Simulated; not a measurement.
**GaFe4: a trial structure relaxed**

The task: take a trial cell of GaFe4 to zero force and stress.

Method: DFT PBE, scalar-relativistic, plane waves, PAW.

**1. Starting point**

It takes space group Immm (No. 71, orthorhombic). Conventional cell: a = 4.639 Å, b = 5.075 Å, c = 5.345 Å, α = 90.00°, β = 90.00°, γ = 90.00°. Ga (site symmetry mmm) is surrounded by 8 Fe at 2.18 Å. Fe (site symmetry -1) is surrounded by 2 Ga at 2.18 Å and 2 Fe at 2.32 Å.

As a file:

```
CELL_PARAMETERS angstrom
-2.31926 2.53743 2.67255
2.31926 -2.53743 2.67255
2.31926 2.53743 -2.67255
ATOMIC_POSITIONS crystal
Ga 0.00000 0.50000 0.50000
Fe 0.00000 0.00000 0.50000
Fe 0.50000 0.50000 0.50000
Fe 0.00000 0.50000 0.00000
Fe 0.50000 0.00000 0.00000
```

Recipe of the guess: random cell by space group and Wyckoff sites (Immm, No. 71). The dimensions are guesses.

**2. The guess as it stands, on a coarse mesh**

Contents of input.yaml:

```yaml
crystal:
  lattice:
    - [-2.31926283, 2.53742616, 2.67255364]
    - [2.31926283, -2.53742616, 2.67255364]
    - [2.31926283, 2.53742616, -2.67255364]
  atoms:
    - { symbol: Ga, position: [0.0, 0.5, 0.5] }
    - { symbol: Fe, position: [0.0, 0.0, 0.5], spin: 4.0 }
    - { symbol: Fe, position: [0.5, 0.5, 0.5], spin: 4.0 }
    - { symbol: Fe, position: [0.0, 0.5, 0.0], spin: 4.0 }
    - { symbol: Fe, position: [0.5, 0.0, 0.0], spin: 4.0 }
basis:
  ecutwfc: 420
kpoints:
  mp_grid: { grid: [6, 6, 6] }
hamiltonian:
  xc: pbe
scf:
  occupations: { method: gaussian, width: 0.1 }
  lower_state_search: "off"
output:
  forces: true
  stress: true
  eigenvalues: true
  populations: true
magnetization:
  spin_polarized: true
```

On the command line:

```sh
dft run input.yaml --threads 4 --pin off --max-ram 8192MiB --backend cpu --events-out ev --progress --plain --runs-dir out
```

What it wrote, shortened:

```text
Warning: RAYON_NUM_THREADS=4 ignored (pool sized by the plan → 4); use --threads N
[...]
Pseudopotentials: kind: paw
Pseudopotential: Ga, paw, valence charge 13, recommended cutoff 420 eV (normal), Ga.paw
Pseudopotential: Fe, paw, valence charge 16, recommended cutoff 420 eV (normal), Fe.paw
Functional definition: PBE
[...]
Crystal: 5 atoms, lattice volume = 62.911 Å³
Basis set: ecut = 420 eV, 1231 PW (Γ), exchange–correlation on 60×60×60 points (8 copies of the dense FFT grid, shifted against one another)
Bands: 56, of which v1, the nominal top of the filled ones, is band 39 counted from 1 (38 counted from 0)
Symmetry: 8 space group operations
Space group: Immm (ITA 71), of the structure as read, at distance tolerance 4.0e-5 Å
[...]
  atom   1  Ga     0.00000000    -0.00000000    -0.00000000
  atom   2  Fe     0.00000000     0.00000000     0.00000000
  atom   3  Fe     0.00000000     0.00000000     0.00000000
  atom   4  Fe     0.00000000    -0.00000000     0.00000000
  atom   5  Fe     0.00000000    -0.00000000     0.00000000
[...]
--- Stress (GPa, compression-positive) ---
       51.956345      -0.000000      -0.000000
       -0.000000      32.965572       0.000000
       -0.000000       0.000000      32.782984
  P = ⅓ Tr σ = 39.2350 GPa (392.350 kbar)
--- Band table (eV; the first three rows and the last of 92) ---
[...]
--- Löwdin populations: 5 sites ---
  site symbol       q [e]    m [muB]
     0     Ga     14.0381    -0.1124
     1     Fe     15.5608     2.3908
     2     Fe     15.5608     2.3908
     3     Fe     15.5608     2.3908
     4     Fe     15.5608     2.3908
  spilling = 0.009335 (of n_electrons = 77.000000)
```

Run time: 9.2 s. Hardware: 4 threads of Intel Xeon at 2.70GHz, shared host; peak memory 0.59 GiB.

By site:

```
atom  moment in the atom's sphere (μB)  Löwdin electrons
 Ga1                             -0.03             14.04
 Fe2                              2.25             15.56
 Fe3                              2.25             15.56
 Fe4                              2.25             15.56
 Fe5                              2.25             15.56
```

The Löwdin counts miss 0.72 of the 77 electrons, which the atomic orbitals do not span, so they are no charges.

From the probe: pressure 39.2 GPa, largest force 0.00 eV/Å, gap on this mesh none (metal). A guess like this is first relaxed loosely on the coarse mesh.

**3. Rough relaxation on the coarse mesh**

input.yaml, as its differences from that of step 2:

```diff
@@ -27 +27,6 @@
   spin_polarized: true
+relax:
+  adjacent_minimum: "off"
+  f_tol: 0.04
+  max_steps: 70
+  cell: { stress_tol: 0.4 }
```

On the command line:

```sh
dft run input.yaml --threads 4 --pin off --max-ram 8192MiB --backend cpu --events-out ev --progress --plain --runs-dir out
```

What it wrote:

```text
Warning: RAYON_NUM_THREADS=4 ignored (pool sized by the plan → 4); use --threads N
Engine: dft, x86_64-unknown-linux-gnu
[... 4 set-up lines as earlier in the session ...]
  parameter kappa = 0.804
  parameter beta = 0.06672455060314922
  exchange = pbe_x(kappa = kappa, mu = beta*pi^2/3)
  correlation = pbe_c(beta = beta)
Crystal: 5 atoms, lattice volume = 62.911 Å³
Basis set: ecut = 420 eV, 1231 PW (Γ), exchange–correlation on 60×60×60 points (8 copies of the dense FFT grid, shifted against one another)
Bands: 56, of which v1, the nominal top of the filled ones, is band 39 counted from 1 (38 counted from 0)
[... 2 set-up lines as earlier in the session ...]
Magnetic group: BNS 71.533 (UNI 631), of the structure as read, at distance tolerance 4.0e-5 Å
k-points: 46 of 216
Non-local potential: Ga, projectors of the file, l = 0: 2, l = 1: 2, l = 2: 3, l = 3: 1
Non-local potential: Fe, projectors of the file, l = 0: 3, l = 1: 2, l = 2: 3, l = 3: 1
PAW form: soft (Blöchl's): semilocal exchange-correlation on the pseudo side does not see the compensation charge
PAW one-centre angular grid: Ga, 590 points (default); XC on 64 Gauss nodes
PAW one-centre angular grid: Fe, 590 points (default); XC on 64 Gauss nodes
Initial density: superposition of atomic densities (chi_scale 0.1, normalization cell)
Starting moments: Σ|m| = 16 μB on 4 of 5 sites
Initial wavefunctions: pseudopotential atomic-orbital guess
Functional: x = pbe(κ = 0.804, μ = 0.2195149727645171), c = pbe(β = 0.06672455060314922)
iter 1 solved again at ethr=1.63e-3 eV; its pass at ethr=3.10e-3 eV (dr2=1.25e0 eV) is discarded
SCF iter   1: F=—  HF=-21697.916142 eV  |F-HF|=—  |Δ(HF+E_count)|=         —  Δρ=1.00e-1 (↑9.19e-2 ↓1.00e-1)  dr2=1.26e0  dr2_m=4.99e0  M=10.857 μB ∫|m|=11.200 μB  β_m=0.30  ethr=1.63e-3  ⟨swp⟩=1.4  Hψ=23881  notcnv=0
Mixer restart at iter 1: flushing history
preconditioner: auto → Kerker (q_TF=auto, 2.822 Å⁻¹)  [metal: Δε(μ)=0.008 eV  Ē_g=12.386 eV  σ=0.100 eV  W_gap=0.05  n_scr=18 (ndim 8)  ℏωp=31.4 eV  f_vac=0.000  D(μ)=3.90/eV (n_scr^D=42)]
spin=Collinear: Kerker preconditioning applied to the charge; magnetization (m = ρ↑ − ρ↓) channel mixes plain (no charge-response kernel on spin).
spin-set hold released at iteration 1 (the charge has settled, or the pull on large starting moments outlasts its swing): the magnetisation degrees of freedom join the quasi-Newton model from the next iteration; the mixer history was flushed
SCF iter   2: F=—  HF=-21698.365488 eV  |F-HF|=—  |Δ(HF+E_count)|=   4.49e-1  Δρ=7.48e-2 (↑7.44e-2 ↓7.48e-2)  dr2=7.49e-1  dr2_m=3.01e0  M=10.561 μB ∫|m|=10.951 μB  β_m=0.65  ethr=1.63e-3  ⟨swp⟩=2.0  Hψ=6715  notcnv=0
SCF iter   3: F=—  HF=-21699.255222 eV  |F-HF|=—  |Δ(HF+E_count)|=   8.90e-1  Δρ=2.26e-2 (↑1.15e-2 ↓2.26e-2)  dr2=5.19e-1  dr2_m=2.41e-2  M=9.556 μB ∫|m|=10.003 μB  β_m=0.53  ethr=9.72e-4  ⟨swp⟩=2.9  Hψ=9332  notcnv=0  defer=39
SCF iter   4: F=—  HF=-21699.093674 eV  |F-HF|=—  |Δ(HF+E_count)|=   1.62e-1  Δρ=7.79e-3 (↑7.79e-3 ↓5.31e-3)  dr2=2.56e-2  dr2_m=1.62e-2  M=9.419 μB ∫|m|=9.865 μB  β_m=0.77  ethr=6.73e-4  ⟨swp⟩=2.5  Hψ=9105  notcnv=0  defer=656
SCF iter   5: F=—  HF=-21699.097866 eV  |F-HF|=—  |Δ(HF+E_count)|=   4.19e-3  Δρ=3.33e-3 (↑2.50e-3 ↓3.33e-3)  dr2=1.40e-2  dr2_m=7.09e-4  M=9.349 μB ∫|m|=9.758 μB  β_m=0.75  ethr=3.33e-5  ⟨swp⟩=2.0  Hψ=8118  notcnv=0  defer=661
SCF iter   6: F=—  HF=-21699.094671 eV  |F-HF|=—  |Δ(HF+E_count)|=   3.20e-3  Δρ=1.40e-3 (↑1.40e-3 ↓1.13e-3)  dr2=1.81e-3  dr2_m=1.25e-4  M=9.333 μB ∫|m|=9.731 μB  β_m=0.69  ethr=1.82e-5  ⟨swp⟩=2.0  Hψ=7443  notcnv=0  defer=661
SCF iter   7: F=—  HF=-21699.094068 eV  |F-HF|=—  |Δ(HF+E_count)|=   6.03e-4  Δρ=5.87e-4 (↑5.87e-4 ↓4.82e-4)  dr2=4.72e-4  dr2_m=1.90e-5  M=9.336 μB ∫|m|=9.730 μB  β_m=0.85  ethr=2.35e-6  ⟨swp⟩=2.0  Hψ=6423  notcnv=0  defer=661
SCF iter   8: F=—  HF=-21699.094089 eV  |F-HF|=—  |Δ(HF+E_count)|=   2.07e-5  Δρ=1.74e-4 (↑1.56e-4 ↓1.74e-4)  dr2=5.36e-5  dr2_m=1.33e-6  M=9.337 μB ∫|m|=9.729 μB  β_m=0.92  ethr=6.13e-7  ⟨swp⟩=2.4  Hψ=6474  notcnv=0  defer=661
SCF iter   9: F=—  HF=-21699.094111 eV  |F-HF|=—  |Δ(HF+E_count)|=   2.23e-5  Δρ=7.26e-5 (↑7.26e-5 ↓4.70e-5)  dr2=8.23e-6  dr2_m=1.51e-7  M=9.337 μB ∫|m|=9.729 μB  β_m=0.96  ethr=6.97e-8  ⟨swp⟩=2.0  Hψ=6147  notcnv=0  defer=661
SCF iter  10: F=—  HF=-21699.094110 eV  |F-HF|=—  |Δ(HF+E_count)|=   5.32e-7  Δρ=1.69e-5 (↑1.69e-5 ↓1.02e-5)  dr2=1.91e-7  dr2_m=6.72e-8  M=9.337 μB ∫|m|=9.729 μB  β_m=0.98  ethr=1.07e-8  ⟨swp⟩=2.0  Hψ=5656  notcnv=0  defer=661
iter 11 did not close the SCF: its close was put off until two iterations running show no level that it waits for move by more than its bar (scf_convergence_deferred on its scf_iter line)
SCF iter  11: F=-21699.094110 eV  HF=-21699.094110 eV  |F-HF|=2.29e-8  |Δ(HF+E_count)|=   4.56e-8  Δρ=5.10e-6 (↑3.03e-6 ↓5.10e-6)  dr2=2.78e-8  dr2_m=1.07e-9  M=9.337 μB ∫|m|=9.729 μB  β_m=0.99  ethr=1.30e-10  ⟨swp⟩=9.1  Hψ=23403  notcnv=0
iter 12 did not close the SCF: its close was put off until two iterations running show no level that it waits for move by more than its bar (scf_convergence_deferred on its scf_iter line)
SCF iter  12: F=-21699.094110 eV  HF=-21699.094110 eV  |F-HF|=9.26e-9  |Δ(HF+E_count)|=   1.48e-9  Δρ=3.29e-6 (↑3.29e-6 ↓1.67e-6)  dr2=9.28e-9  dr2_m=5.31e-10  M=9.337 μB ∫|m|=9.729 μB  β_m=0.91  ethr=3.61e-11  ⟨swp⟩=1.7  Hψ=14570  notcnv=0
SCF iter  13: F=-21699.094110 eV  HF=-21699.094110 eV  |F-HF|=1.66e-9  |Δ(HF+E_count)|=   1.54e-9  Δρ=1.41e-6 (↑1.41e-6 ↓7.03e-7)  dr2=1.89e-9  dr2_m=8.98e-11  M=9.337 μB ∫|m|=9.729 μB  ethr=1.21e-11  ⟨swp⟩=1.8  Hψ=12090  notcnv=0
SCF 1 converged in 13 iterations: F = -21699.094110 eV  dr2 = 1.89e-9
relax step   1: F+E_penalty+E_count = -21699.09411047 eV  Δ(F+E_penalty+E_count) = +0.000e0 eV  max|allowed force component| = 1.497e-28 eV/Å  Δτ_max = 0.0000 Å  P = +39.235 GPa  Ω = 62.911 Å³  (13 SCF iters, dr2 threshold 1.00e-7 eV, accepted)
[... from here on, the SCF cycles and remarks between the steps are left out ...]
relax step   2: F+E_penalty+E_count = -21700.36611778 eV  Δ(F+E_penalty+E_count) = -1.272e0 eV  max|allowed force component| = 1.593e-28 eV/Å  Δτ_max = 0.0000 Å  P = +16.013 GPa  Ω = 70.251 Å³  energy of the carried Pulay correction = -5.286e-3 eV  (11 SCF iters, dr2 threshold 5.00e-7 eV, accepted)
relax step   3: F+E_penalty+E_count = -21700.78819343 eV  Δ(F+E_penalty+E_count) = -4.221e-1 eV  max|allowed force component| = 1.561e-28 eV/Å  Δτ_max = 0.0000 Å  P = +3.588 GPa  Ω = 75.788 Å³  energy of the carried Pulay correction = -8.929e-3 eV  (9 SCF iters, dr2 threshold 5.00e-7 eV, accepted)
relax step   4: F+E_penalty+E_count = -21700.85846269 eV  Δ(F+E_penalty+E_count) = -7.027e-2 eV  max|allowed force component| = 1.769e-29 eV/Å  Δτ_max = 0.0000 Å  P = +0.745 GPa  Ω = 76.762 Å³  energy of the carried Pulay correction = -9.592e-3 eV  (10 SCF iters, dr2 threshold 5.00e-7 eV, accepted)
relax step   5: F+E_penalty+E_count = -21700.85994299 eV  Δ(F+E_penalty+E_count) = -1.480e-3 eV  max|allowed force component| = 2.398e-29 eV/Å  Δτ_max = 0.0000 Å  P = +0.203 GPa  Ω = 77.096 Å³  energy of the carried Pulay correction = -9.790e-3 eV  (6 SCF iters, dr2 threshold 5.00e-7 eV, accepted)
relax step   6: F+E_penalty+E_count = -21700.93904620 eV  Δ(F+E_penalty+E_count) = -7.910e-2 eV  max|allowed force component| = 3.787e-30 eV/Å  Δτ_max = 0.0000 Å  P = +2.239 GPa  Ω = 77.096 Å³  stress off target by 4.23e0 GPa  SCF on the basis re-selected at this cell (its energy is not comparable with the rows above)  (8 SCF iters)
relax step   7: F+E_penalty+E_count = -21700.96253945 eV  Δ(F+E_penalty+E_count) = -2.349e-2 eV  max|allowed force component| = 2.125e-28 eV/Å  Δτ_max = 0.0000 Å  P = +0.365 GPa  Ω = 78.363 Å³  energy of the carried Pulay correction = -6.636e-4 eV  (10 SCF iters, dr2 threshold 5.00e-7 eV, accepted)
relax step   8: F+E_penalty+E_count = -21700.96356694 eV  Δ(F+E_penalty+E_count) = -1.027e-3 eV  max|allowed force component| = 1.700e-28 eV/Å  Δτ_max = 0.0000 Å  P = -0.065 GPa  Ω = 78.674 Å³  energy of the carried Pulay correction = -8.536e-4 eV  (6 SCF iters, dr2 threshold 5.00e-7 eV, accepted)
relax step   9: F+E_penalty+E_count = -21700.96444183 eV  Δ(F+E_penalty+E_count) = -8.749e-4 eV  max|allowed force component| = 1.633e-28 eV/Å  Δτ_max = 0.0000 Å  P = -0.076 GPa  Ω = 78.674 Å³  stress off target by 8.95e-2 GPa  SCF on the basis re-selected at this cell (its energy is not comparable with the rows above)  (6 SCF iters)
basis re-selected at this cell: Δ(F+E_penalty+E_count) = -8.749e-4 eV, ΔP = -0.011 GPa vs the last step (what re-selecting the basis moved, of the pressure what is left beyond the Pulay correction that the steps carried, after the strain that the cell walked since its last selection, with what the two solves' SCF thresholds leave and, on support functions, any second-order correction that the steps lacked; it is no measure of the basis error at this ecutwfc). This SCF's stress stands 8.95e-2 GPa from its target on what of the cell is left free (relax.cell.stress_tol is 4.00e-1 GPa) and its largest allowed force component is 1.63e-28 eV/Å (relax.f_tol is 4.00e-2 eV/Å): within both
SCF converged after 6 iterations
Magnetization: 10.4722 μB (43.7361 up, 33.2639 down)
Absolute magnetization: 11.1472 μB (∫|ρ↑−ρ↓|, with the PAW one-centre terms)
Spin contamination: 0.2541 ħ² per cell (⟨S²⟩ above its minimum at these occupations)
Per-site moments (μB) at R_I (Å): [(-0.08060895359674658, 0.9642989169382803), (2.6013124628758333, 0.9642989169382804), (2.6013124628758324, 0.9642989169382803), (2.601312462875831, 0.9642989169382803), (2.601312462875833, 0.9642989169382804)]
Free energy (F): -21700.964442 eV
Harris-Foulkes:  -21700.964442 eV  (|F-HF|=9.17e-10)
Internal energy: -21700.949373 eV  (E = F + TS)
E sigma→0 (E₀):  -21700.956908 eV
Entropy (-TS):   -0.015068 eV (-3.014 meV/atom)
Fermi energy:    12.366155 eV
--- Per-component energies (eV) ---
  E_band       = -1249.017129
  E_kinetic    = 1505.204018
  E_local      = -12337.797266  (includes V_loc(G=0)·N_el)
  E_nonlocal   = 1315.451296
  E_hartree    = 5270.115956
  E_xc         = -534.226473
  E_vxc        = -656.178930  (∫ρ·V_xc dr)
  E_paw        = -7460.241486  (= ΣΔE_a)
  E_vpaw       = -1615.934299  (= ΣTr[D̂ρ^β])
  E_aug_tail   = 0.003474  (compensation charges beyond the density's cutoff)
  E_ewald      = -9459.458894
  E_smearing   = -0.015068  (= −TS)
  E_closure    = 0.000000  (closes the sum)
  Σ components = -21700.964442   (vs F -21700.964442, Δ=0.00e0)
--- Forces (eV/Å), atoms counted from 1 ---
  atom   1  Ga     0.00000000    -0.00000000     0.00000000
  atom   2  Fe    -0.00000000     0.00000000     0.00000000
  atom   3  Fe    -0.00000000    -0.00000000    -0.00000000
  atom   4  Fe    -0.00000000    -0.00000000     0.00000000
  atom   5  Fe    -0.00000000    -0.00000000     0.00000000
  max |Σ_I F_I| component: 3.79e-28 eV/Å
--- Stress (GPa, compression-positive) ---
       -0.055086      -0.000000      -0.000000
       -0.000000      -0.082719       0.000000
       -0.000000       0.000000      -0.089541
  P = ⅓ Tr σ = -0.0758 GPa (-0.758 kbar)
--- Band table (eV; the first three rows and the last of 92) ---
  k-point 0 ↑: bands = ["-76.0803", "-76.0601", "-76.0600", "-76.0600", "-42.1806", "-42.1806", "-42.1806", "-42.1692", "-42.1692", "-42.1692", "-42.0777", "-42.0776", "-42.0772", "-42.0706", "-42.0703", "-42.0429", "-2.2194", "-2.2193", "-2.2192", "-2.0742", "-2.0742", "2.9120", "7.7910", "8.4206", "8.4208", "9.0804", "9.0808", "9.4710", "9.4729", "9.4733", "10.2225", "10.2236", "10.2239", "10.2529", "10.2542", "10.2545", "10.7638", "10.7647", "10.7649", "11.7822", "11.7835", "11.7838", "12.0426", "12.0430", "12.0447", "15.7174", "15.7182", "15.7213", "17.1759", "18.5952", "18.5995", "18.6005", "20.4425", "20.4451", "24.4528", "24.4560"]
[... 3 lines left out ...]
--- Relaxed structure (7 steps of the walk, 7 accepted, 2 SCFs on fresh bases) ---
  F+E_penalty+E_count = -21700.96444183 eV   max|allowed force component| = 1.633e-28 eV/Å   (the final SCF, on the basis selected at the relaxed cell)
  cell:  # Å, volume = 78.6740 Å³
    - [-2.698687537549692, 2.6995554964820085, 2.699767597720522]
    - [2.698687537549692, -2.6995554964820085, 2.699767597720522]
    - [2.698687537549692, 2.6995554964820085, -2.699767597720522]
  atoms:
    - { symbol: Ga, position: [-1.1445351310558926e-34, 0.49999999999999994, 0.49999999999999994] }
    - { symbol: Fe, position: [2.7755575615628914e-17, 0.0, 0.5] }
    - { symbol: Fe, position: [0.5, 0.49999999999999994, 0.5] }
    - { symbol: Fe, position: [-2.7755575615628914e-17, 0.49999999999999994, -2.7755575615628914e-17] }
    - { symbol: Fe, position: [0.5, 0.0, 2.7755575615628914e-17] }
--- Löwdin populations: 5 sites ---
  site symbol       q [e]    m [muB]
     0     Ga     14.2638    -0.2225
     1     Fe     15.4868     2.7225
     2     Fe     15.4868     2.7225
     3     Fe     15.4868     2.7225
     4     Fe     15.4868     2.7225
  spilling = 0.010247 (of n_electrons = 77.000000)
```

Wall time 82 s (4 threads of Intel Xeon at 2.70GHz, shared host); peak memory 0.69 GiB.

Step by step:

| step | E - E(step 1) (eV/cell) | largest force component (eV/Å) | pressure (GPa) | volume (Å³) |
| --- | --- | --- | --- | --- |
| 1 | 0.0000 | 0.0000 | 39.24 | 62.91 |
| 2 | -1.2720 | 0.0000 | 16.01 | 70.25 |
| 3 | -1.6941 | 0.0000 | 3.59 | 75.79 |
| 4 | -1.7644 | 0.0000 | 0.75 | 76.76 |
| 5 | -1.7658 | 0.0000 | 0.20 | 77.10 |
| 6 | -1.8449 | 0.0000 | 2.24 | 77.10 |
| 7 | -1.8684 | 0.0000 | 0.37 | 78.36 |
| 8 | -1.8695 | 0.0000 | -0.06 | 78.67 |
| 9 | -1.8703 | 0.0000 | -0.08 | 78.67 |

Step 1 is the start. Steps 6, 9 each repeat the geometry before them on a plane-wave basis chosen anew, so the energy can jump there without any move.

Lengths and angles in the start's conventional setting:

|  | before | after | change |
| --- | --- | --- | --- |
| a (Å) | 4.639 | 5.397 | +16.4 % |
| b (Å) | 5.075 | 5.399 | +6.4 % |
| c (Å) | 5.345 | 5.400 | +1.0 % |
| volume (Å³/atom) | 12.58 | 15.73 | +25.1 % |
| shortest distance (Å) | 2.177 | 2.338 | +7.4 % |
| space group (0.01 Å) | Immm | Im-3m | changed |

Per atom:

```
atom  moment in the atom's sphere (μB)  Löwdin electrons
 Ga1                             -0.08             14.26
 Fe2                              2.60             15.49
 Fe3                              2.60             15.49
 Fe4                              2.60             15.49
 Fe5                              2.60             15.49
```

The Löwdin counts miss 0.79 of the 77 electrons, which the atomic orbitals do not span, so they are no charges.

(Part 1 of 3 ends here.)
